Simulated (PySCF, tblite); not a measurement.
# C6H6F2GeS: geometry, infrared bands and NMR shifts

What infrared bands and NMR shifts should C6H6F2GeS (`[F][GeH2]/[C](F)=C\c1cccs1`) show?

Computed with tblite 0.8.0 and PySCF 2.14.0, with density-fitted response routines of our own, on a single molecule in the gas phase. Atoms count from 0, in the outputs and in this text.

### Step 1. Starting geometry

16 atoms, charge 0, multiplicity 1; geometry from: force field or distance geometry start.

Bonds of the start (Å): F0–Ge1 1.77, Ge1–C2 1.94, C2–F3 1.36, C2–C4 1.33, C4–C5 1.47, C5–C6 1.39, C6–C7 1.40, C7–C8 1.38, C8–S9 1.69, S9–C5 1.68, Ge1–H10 1.55, Ge1–H11 1.54, C4–H12 1.08, C6–H13 1.09, C7–H14 1.07, C8–H15 1.07.

### Step 2. Optimising the geometry with GFN2-xTB

Job settings and geometry (Å):

```
{"job": {"kind": "relax", "xc": "GFN2-xTB", "basis": "xTB"}, "charge": 0, "multiplicity": 1}
F     -1.298500     2.158100     1.290200
Ge    -2.236900     1.523800    -0.066600
C     -2.124900    -0.411300    -0.048500
F     -3.312400    -1.069400     0.003000
C     -0.999900    -1.120800    -0.003900
C      0.370400    -0.579900    -0.059600
C      1.476600    -1.204400     0.510700
C      2.698000    -0.564700     0.243700
C      2.569100     0.545900    -0.570800
S      0.933500     0.735500    -0.943900
H     -3.716700     1.949200     0.085100
H     -1.691700     2.081600    -1.391600
H     -1.095400    -2.190300     0.121100
H      1.409600    -2.108700     1.108300
H      3.640300    -0.915100     0.614200
H      3.371500     1.179400    -0.902800
```

Run with:

```console
> OMP_NUM_THREADS=1 python probes_run.py task.json out
```

This one command runs all jobs of the session in turn.

What it wrote:

```text
step      E/eV     max force
  0    -830.73690    2.600
  1    -830.88921    0.804
  2    -830.93360    0.508
  3    -830.96640    0.570
  4    -831.00093    0.699
  5    -831.02666    0.457
  6    -831.03989    0.322
  7    -831.04859    0.305
  8    -831.05595    0.263
  9    -831.06193    0.243
 10    -831.06756    0.172
 11    -831.07189    0.142
 12    -831.07484    0.160
 13    -831.07760    0.183
 14    -831.08128    0.168
 15    -831.08520    0.172
 16    -831.08840    0.129
 17    -831.09075    0.110
 18    -831.09298    0.150
 19    -831.09535    0.148
 20    -831.09727    0.089
 21    -831.09848    0.076
 22    -831.09932    0.064
 23    -831.10003    0.082
 24    -831.10063    0.062
 25    -831.10107    0.056
 26    -831.10135    0.040
 27    -831.10155    0.041
 28    -831.10175    0.039
 29    -831.10194    0.043
 30    -831.10213    0.034
 31    -831.10232    0.031
 32    -831.10252    0.036
 33    -831.10279    0.056
 34    -831.10319    0.074
 35    -831.10375    0.068
 36    -831.10439    0.065
 37    -831.10496    0.060
 38    -831.10544    0.061
 39    -831.10587    0.057
 40    -831.10631    0.046
 41    -831.10674    0.050
 42    -831.10724    0.058
 43    -831.10786    0.080
 44    -831.10858    0.084
 45    -831.10917    0.053
 46    -831.10949    0.038
 47    -831.10970    0.036
 48    -831.10999    0.048
 49    -831.11046    0.059
 50    -831.11106    0.063
 51    -831.11167    0.068
 52    -831.11227    0.061
 53    -831.11299    0.088
 54    -831.11400    0.096
 55    -831.11506    0.108
 56    -831.11596    0.097
 57    -831.11692    0.079
 58    -831.11807    0.067
 59    -831.11904    0.070
 60    -831.12021    0.076
 61    -831.12086    0.060
 62    -831.12132    0.056
 63    -831.12178    0.045
 64    -831.12237    0.057
 65    -831.12305    0.053
 66    -831.12355    0.050
 67    -831.12395    0.046
 68    -831.12445    0.051
 69    -831.12490    0.039
 70    -831.12516    0.044
 71    -831.12529    0.035
 72    -831.12541    0.030
 73    -831.12556    0.022
 74    -831.12566    0.026
 75    -831.12577    0.023
 76    -831.12585    0.019
 77    -831.12594    0.018
 78    -831.12602    0.019
 79    -831.12611    0.019
 80    -831.12619    0.020
 81    -831.12626    0.017
 82    -831.12631    0.017
 83    -831.12636    0.016
 84    -831.12640    0.014
 85    -831.12644    0.015
 86    -831.12649    0.017
 87    -831.12654    0.018
 88    -831.12659    0.016
 89    -831.12664    0.023
 90    -831.12669    0.026
 91    -831.12677    0.027
 92    -831.12687    0.025
 93    -831.12698    0.026
 94    -831.12706    0.024
 95    -831.12713    0.023
 96    -831.12718    0.022
 97    -831.12721    0.014
 98    -831.12723    0.014
 99    -831.12726    0.015
100    -831.12729    0.019
101    -831.12731    0.015
102    -831.12732    0.005
```

The steps of the relaxation: (not every step is listed)

| step | energy from step 0 (eV) | largest force (eV/Å) |
| --- | --- | --- |
| 0 | 0.0000 | 2.5995 |
| 1 | -0.1523 | 0.8037 |
| 2 | -0.1967 | 0.5084 |
| 3 | -0.2295 | 0.5701 |
| 4 | -0.2640 | 0.6989 |
| 5 | -0.2898 | 0.4571 |
| 6 | -0.3030 | 0.3218 |
| 7 | -0.3117 | 0.3047 |
| 8 | -0.3191 | 0.2630 |
| 16 | -0.3515 | 0.1295 |
| 24 | -0.3637 | 0.0619 |
| 32 | -0.3656 | 0.0357 |
| 40 | -0.3694 | 0.0461 |
| 48 | -0.3731 | 0.0476 |
| 56 | -0.3791 | 0.0972 |
| 64 | -0.3855 | 0.0575 |
| 72 | -0.3885 | 0.0299 |
| 80 | -0.3893 | 0.0196 |
| 88 | -0.3897 | 0.0163 |
| 96 | -0.3903 | 0.0223 |
| 97 | -0.3903 | 0.0136 |
| 98 | -0.3903 | 0.0142 |
| 99 | -0.3904 | 0.0149 |
| 100 | -0.3904 | 0.0191 |
| 101 | -0.3904 | 0.0152 |
| 102 | -0.3904 | 0.0054 |

Distances of close pairs at the start and the end, largest changes first:

| bond | before (Å) | after (Å) | change (Å) |
| --- | --- | --- | --- |
| C5–S9 | 1.682 | 1.735 | +0.053 |
| Ge1–H10 | 1.547 | 1.500 | -0.047 |
| C4–C5 | 1.474 | 1.430 | -0.045 |
| Ge1–H11 | 1.538 | 1.502 | -0.036 |
| C8–S9 | 1.688 | 1.717 | +0.029 |
| Ge1–C2 | 1.938 | 1.963 | +0.024 |
| C7–C8 | 1.383 | 1.360 | -0.023 |
| C5–C6 | 1.392 | 1.373 | -0.019 |

The end geometry stands in the next job.

### Step 3. Harmonic vibrations with GFN2-xTB

Job settings and geometry (Å):

```
{"job": {"kind": "ir", "xc": "GFN2-xTB", "basis": "xTB"}, "charge": 0, "multiplicity": 1}
F     -1.778277     2.482769     1.028610
Ge    -2.332058     1.554645    -0.346285
C     -2.007719    -0.329914     0.096233
F     -3.215444    -0.935696     0.286407
C     -0.916232    -1.082129     0.253068
C      0.437641    -0.651506     0.093725
C      1.560303    -1.417499     0.290833
C      2.756810    -0.716958     0.059094
C      2.540130     0.573328    -0.312407
S      0.868558     0.959342    -0.385860
H     -3.813814     1.790420    -0.330472
H     -1.581864     2.175994    -1.488987
H     -1.043853    -2.121013     0.537642
H      1.520137    -2.448574     0.593891
H      3.734504    -1.151412     0.164269
H      3.263579     1.327148    -0.551173
```

What it wrote:

```text
mode    cm-1     km/mol
  1      26.4      1.00
  2      63.2      2.62
  3      96.5      3.45
  4     107.9      1.49
  5     127.9     10.93
  6     191.2      8.30
  7     266.5     16.34
  8     305.1      1.06
  9     362.2      5.45
 10     380.9      4.19
 11     473.4     38.77
 12     477.0     81.83
 13     487.1     48.11
 14     539.6     82.28
 15     547.4      2.34
 16     578.0      4.81
 17     614.2     24.85
 18     667.9    104.27
 19     716.0      6.26
 20     740.9     20.62
 21     750.3     14.68
 22     767.9    176.65
 23     810.2      2.52
 24     849.7      1.92
 25     852.1     12.47
 26     866.5     33.72
 27    1045.7    219.18
 28    1073.8      1.28
 29    1078.1      1.48
 30    1180.2     16.70
 31    1220.3     28.47
 32    1253.9     10.63
 33    1351.5      1.28
 34    1441.2     17.14
 35    1534.2      6.56
 36    1627.7      5.82
 37    1943.3    162.43
 38    2009.8    478.37
 39    3036.3     13.90
 40    3127.6     10.38
 41    3137.3     20.70
 42    3165.8      2.91
```

The strongest bands and the atoms that carry them (share of the mass-weighted mode):

| cm⁻¹ | km/mol | atoms |
| --- | --- | --- |
| 477 | 81.8 | F0 36 %, C5 13 %, Ge1 11 % |
| 487 | 48.1 | H10 23 %, H11 23 %, F0 12 %, Ge1 12 % |
| 540 | 82.3 | C4 28 %, C2 18 %, H10 15 %, H11 14 % |
| 668 | 104.3 | H10 55 %, H11 36 % |
| 768 | 176.7 | H11 50 %, H10 46 % |
| 1046 | 219.2 | C2 56 %, F3 30 % |
| 1943 | 162.4 | H11 67 %, H10 32 % |
| 2010 | 478.4 | H10 67 %, H11 31 % |

### Step 4. Shielding tensors: PBE0/pcSseg-1

Settings changed since step 3:

```diff
@@ -1,2 +1,2 @@
-{"job": {"kind": "ir", "xc": "GFN2-xTB", "basis": "xTB"}, "charge": 0, "multiplicity": 1}
+{"job": {"kind": "nmr", "xc": "PBE0", "basis": "pcSseg-1"}, "charge": 0, "multiplicity": 1}
 F     -1.778277     2.482769     1.028610
```

Method: GIAO PBE0/pcSseg-1 NMR shielding, non-relativistic, gas phase.

What it wrote:

```text
coarse grid: 70248 points
cycle   1  E = -2905.8166909689  dE =  1.018e+00  |g| = 1.155e+00  |ddm| = 4.289e+00
cycle   2  E = -2905.5425597717  dE =  2.741e-01  |g| = 1.701e+00  |ddm| = 1.793e+00
cycle   3  E = -2905.9556439912  dE = -4.131e-01  |g| = 2.770e-01  |ddm| = 1.339e+00
cycle   4  E = -2905.9688834048  dE = -1.324e-02  |g| = 9.068e-02  |ddm| = 3.052e-01
cycle   5  E = -2905.9701068619  dE = -1.223e-03  |g| = 3.864e-02  |ddm| = 1.076e-01
cycle   6  E = -2905.9704559476  dE = -3.491e-04  |g| = 7.012e-03  |ddm| = 4.172e-02
cycle   7  E = -2905.9704679630  dE = -1.202e-05  |g| = 1.785e-03  |ddm| = 1.058e-02
cycle   8  E = -2905.9704686436  dE = -6.806e-07  |g| = 6.497e-04  |ddm| = 2.732e-03
final grid: 147472 points
cycle   9  E = -2905.9703981953  dE =  7.108e-08  |g| = 1.088e-03  |ddm| = 2.771e-03
cycle  10  E = -2905.9703976981  dE =  4.972e-07  |g| = 1.895e-03  |ddm| = 2.703e-03
cycle  11  E = -2905.9703984126  dE = -7.146e-07  |g| = 1.774e-04  |ddm| = 1.797e-03
cycle  12  E = -2905.9703984199  dE = -7.281e-09  |g| = 2.254e-05  |ddm| = 1.785e-04
cycle  13  E = -2905.9703984200  dE = -1.141e-10  |g| = 7.373e-06  |ddm| = 2.931e-05
converged SCF energy = -2905.9703984200

GIAO shielding tensors (ppm)
atom      isotropic    diamagn.    paramagn.     s11        s22        s33       span
  0 F      421.942     475.673     -53.731    384.792    402.155    478.880     94.088
  1 Ge    1338.314    2752.501   -1414.186   1243.935   1306.518   1464.489    220.554
  2 C       12.710     258.372    -245.662    -64.716     41.963     60.884    125.599
  3 F      280.879     478.425    -197.546    200.589    291.042    351.007    150.418
  4 C       58.661     247.849    -189.188    -42.413     77.026    141.368    183.782
  5 C       41.549     264.881    -223.332    -29.114     23.427    130.334    159.448
  6 C       52.227     249.552    -197.325    -24.363     39.865    141.179    165.541
  7 C       55.333     254.462    -199.130    -27.086     40.596    152.488    179.574
  8 C       52.550     261.859    -209.309    -35.865     52.894    140.619    176.484
  9 S      291.286    1059.319    -768.033    150.643    297.021    426.193    275.550
 10 H       26.074      26.183      -0.110     19.575     21.139     37.507     17.931
 11 H       25.299      27.386      -2.087     19.018     22.022     34.857     15.839
 12 H       24.174      30.872      -6.698     21.181     23.495     27.847      6.666
 13 H       24.566      32.009      -7.443     21.538     24.281     27.877      6.339
 14 H       24.577      29.651      -5.073     21.667     24.512     27.553      5.887
 15 H       24.565      31.157      -6.592     21.322     24.580     27.794      6.472
```

Wall time 1.9 min (1 thread of Arm Neoverse N1, shared host); peak memory 1.1 GiB.

Shifts follow as δ = σ(reference) − σ, with reference shieldings (ppm) from runs at the same level and on the same kind of geometry: 1H TMS 31.72, 13C TMS 186.9, 19F CFCl3 170.9, 33S CS2 504, 73Ge GeMe4 1331. The references are single molecules in the gas phase, so shifts against H2O, NH3, PH3, H3PO4 or CFCl3 are not on the usual liquid scales and can be off by tens of ppm. Atoms listed in one row are averaged.

| atoms | environment | σ (ppm) | δ (ppm) |
| --- | --- | --- | --- |
| C2 | fully substituted alkene carbon | 12.7 | 174.2 |
| C5 | substituted aromatic carbon next to the ring sulfur | 41.5 | 145.4 |
| C6 | aromatic CH | 52.2 | 134.7 |
| C8 | aromatic CH next to the ring sulfur | 52.5 | 134.4 |
| C7 | aromatic CH | 55.3 | 131.6 |
| C4 | alkene CH | 58.7 | 128.3 |
| H12 | hydrogen on an alkene CH | 24.17 | 7.54 |
| H15 | hydrogen on an aromatic CH next to the ring sulfur | 24.57 | 7.15 |
| H13 | hydrogen on an aromatic CH | 24.57 | 7.15 |
| H14 | hydrogen on an aromatic CH | 24.58 | 7.14 |
| H10, H11 | hydrogen on a germanium bonded to C, F | 25.69 | 6.03 |
| F3 | vinylic fluorine | 280.9 | -109.9 |
| F0 | fluorine bonded to Ge | 421.9 | -251.0 |
| Ge1 | germanium bonded to C, F, 2 H | 1338 | -7 |
| S9 | aromatic ring sulfur | 291 | 212 |

The run also stored atomic charges by several schemes (e):

| atoms | Mulliken | IAO | Hirshfeld | ESP fit |
| --- | --- | --- | --- | --- |
| F0 | -0.50 | -0.54 | -0.26 | -0.33 |
| Ge1 | 0.82 | 0.92 | 0.42 | 0.55 |
| C2 | -0.03 | 0.01 | -0.02 | 0.06 |
| F3 | -0.29 | -0.27 | -0.09 | -0.18 |
| C4 | -0.01 | -0.17 | -0.07 | -0.21 |
| C5 | -0.40 | -0.15 | -0.03 | -0.12 |
| C6 | -0.02 | -0.18 | -0.07 | 0.01 |
| C7 | -0.03 | -0.18 | -0.07 | -0.33 |
| C8 | -0.25 | -0.30 | -0.07 | -0.19 |
| S9 | 0.28 | 0.34 | 0.14 | 0.09 |

Mayer bond orders: F0–Ge1 0.80, Ge1–C2 0.80, C2–F3 0.82, C2–C4 1.74, C4–C5 1.08, C5–C6 1.49, C6–C7 1.28, C7–C8 1.57, C8–S9 1.18, S9–C5 1.13.

Ring of atoms C5, C6, C7, C8, S9: NICS(0) -11.2, NICS(1) -10.2, NICS(1)zz -23.1 ppm (means of both faces).

Orbitals, density, ELF and potential are computed afterwards from the orbital file.

Frontier orbitals at PBE0/pcSseg-1, with the share of their density that lies nearest to each atom:

| orbital | energy (eV) | lies on |
| --- | --- | --- |
| HOMO | -6.52 | C2, C5, C8 about 19 % each; C4, C6 about 9 % each; C7 7 % |
| LUMO | -1.83 | C2 20 %; C4, C6, C8 about 11 % each; S9 9 % |

ELF in a plane through or near 14 of the atoms.

Values, 10 rows by 14 columns:
```
0.00 0.00 0.00 0.00 0.00 0.00 0.00 0.00 0.00 0.00 0.00 0.00 0.00 0.00
0.00 0.00 0.00 0.00 0.01 0.00 0.00 0.00 0.00 0.00 0.00 0.00 0.00 0.00
0.00 0.00 0.00 0.72 1.00 0.33 0.17 0.39 0.01 0.22 0.04 0.00 0.00 0.00
0.00 0.00 0.00 0.13 0.90 0.58 0.34 0.94 0.05 0.50 0.25 0.62 0.16 0.00
0.00 0.00 0.56 0.59 0.89 0.51 0.20 0.60 0.09 0.59 0.32 1.00 0.96 0.00
0.00 0.00 0.98 0.99 0.43 0.50 0.19 0.47 0.34 0.90 0.31 0.98 0.62 0.00
0.00 0.00 0.01 0.02 0.68 0.62 0.34 0.14 0.86 0.75 0.80 0.03 0.00 0.00
0.00 0.00 0.00 0.01 0.99 0.98 0.03 1.00 0.28 0.81 0.73 0.03 0.00 0.00
0.00 0.00 0.00 0.00 0.06 0.05 0.01 0.91 0.06 0.08 0.04 0.00 0.00 0.00
0.00 0.00 0.00 0.00 0.00 0.00 0.00 0.00 0.00 0.00 0.00 0.00 0.00 0.00
```
The map spans 13.6 Å across and 10.0 Å up, centred on the molecule. Atoms in the plane (x, y in Å): Ge1 (2.7, 0.8), C2 (1.8, -0.9), F3 (2.8, -1.9), C4 (0.5, -1.3), C5 (-0.6, -0.5), C6 (-1.9, -0.9), C7 (-2.8, 0.1), C8 (-2.2, 1.4), S9 (-0.5, 1.2), H10 (4.2, 0.6), H12 (0.3, -2.4), H13 (-2.2, -2.0), H14 (-3.9, 0.0), H15 (-2.7, 2.3).

log10 of the density (e/Å³) in the same plane.

Ten even steps from ' ' (-4.0) to '@' (2.6):
```
                                                        
                                                        
              ........                                  
            ::------::::::::::....::::::....            
          ..--==++++==----------::------::::....        
          ::--++**++++====++==----======----::::..      
        ..::--++******++****++======++++====----::..    
      ..::--==++**@@****####**====++**##++++====--::    
      ..--==++++************++====++##@@##****++--::    
    ..::==++****##**++++****++====++****++++++==--::    
    ..::==++****************++++++****++++======::..    
      ..--====++****##************%%**++====--::....    
        ::::--==++****++++****##**********==--..        
        ....::--++****++==++****++++**%%**++--..        
            ::--==++++==--++**++====******==::          
            ..::--==------==++========++==--::          
              ..::::::..::------::::----::::            
                        ..........                      
                                                        
                                                        
```
The map spans 13.6 Å across and 10.0 Å up, centred on the molecule. Atoms in the plane (x, y in Å): Ge1 (2.7, 0.8), C2 (1.8, -0.9), F3 (2.8, -1.9), C4 (0.5, -1.3), C5 (-0.6, -0.5), C6 (-1.9, -0.9), C7 (-2.8, 0.1), C8 (-2.2, 1.4), S9 (-0.5, 1.2), H10 (4.2, 0.6), H12 (0.3, -2.4), H13 (-2.2, -2.0), H14 (-3.9, 0.0), H15 (-2.7, 2.3).

On the surface of density 0.002 e/bohr³ the electrostatic potential runs from -1.51 V near F0 to 1.66 V near Ge1.

### Step 5. What came out

| quantity | value |
| --- | --- |
| strongest single infrared mode (GFN2-xTB) | 2010 cm⁻¹, 478 km/mol |
| zero-point energy (GFN2-xTB) | 59.9 kcal/mol |
| 13C shifts against TMS (PBE0/pcSseg-1) | 174.2, 145.4, 134.7, 134.4, 131.6, 128.3 ppm |
| 1H shifts against TMS (PBE0/pcSseg-1, means over atoms taken as alike) | 7.54, 7.15, 7.15, 7.14, 6.03 ppm |
| 19F shifts against CFCl3 (PBE0/pcSseg-1) | -109.9, -251.0 ppm |
| 73Ge shifts against GeMe4 (PBE0/pcSseg-1) | -7 ppm |
| 33S shifts against CS2 (PBE0/pcSseg-1) | 212 ppm |
| surface potential, least and greatest | -1.51 V and 1.66 V |

In words: Relaxing lowered the energy by 0.390 eV in 102 steps; the close pair that moved most is C5–S9, from 1.682 to 1.735 Å. All 42 modes are real, so the xTB geometry is a minimum. The strongest single mode, at 2010 cm⁻¹, moves mainly H10. GFN2-xTB is a fitted tight-binding method: band positions and strengths are rough. Its intensities can rank the bands wrongly. At PBE0/pcSseg-1: Shielding is most anisotropic at S9 (span 276 ppm, paramagnetic term -768 ppm). NICS(1)zz of -23 ppm above the planar ring from C5 marks a diatropic (aromatic) ring current. By nearest atom (PBE0/pcSseg-1), the HOMO sits on C2, C5, C8 about 19 % each; C4, C6 about 9 % each and the LUMO on C2 20 %; C4, C6, C8 about 11 % each. Spin-orbit coupling is left out, which matters for shieldings and couplings at and beside the heavy atoms.
